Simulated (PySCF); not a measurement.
# C6H9OS: the cost of one run

Computed with PySCF 2.14.0 and routines of our own; the level stands in each step. Atoms count from 0.

### Step 1. The system as given

17 atoms, charge 1, multiplicity 1; geometry from: GFN2-xTB.

### Step 2. Magnetic properties: GIAO B97-2/pcSseg-1

Job settings and geometry (Å):

```
{"job": {"kind": "mag", "xc": "B97-2", "basis": "pcSseg-1", "isotopologues": 2}, "charge": 1, "multiplicity": 1}
C     -2.609058     0.303461    -0.497376
C     -1.527267    -0.152104     0.108014
C     -1.144301    -0.685008     1.472096
O      0.193202    -0.924904     0.952014
C     -0.131120    -0.413740    -0.245085
C      0.686026    -0.467957    -1.451977
S      1.050060     1.203146    -0.790948
C      2.465713     0.864980     0.272841
H     -2.592401     0.629381    -1.523461
H     -3.549382     0.361155     0.023156
H     -1.136003     0.030807     2.294000
H     -1.617963    -1.617554     1.775424
H      0.157189    -0.422725    -2.396718
H      1.532930    -1.145021    -1.453355
H      2.733961     1.807315     0.743584
H      2.185102     0.137714     1.034275
H      3.296314     0.503085    -0.326393
```

Method: GIAO B97-2/pcSseg-1 magnetisability, rotational g tensor and spin-rotation constants, non-relativistic, gas phase.

Started as:

```console
$ OMP_NUM_THREADS=1 python excited_run.py task.json out
```

One launch serves the whole session: the jobs run in the order shown.

Q: Estimate the wall time and peak memory of this first job on 1 thread of Arm Neoverse N1, shared host.

About 60 s, with a peak of 0.94 GiB.
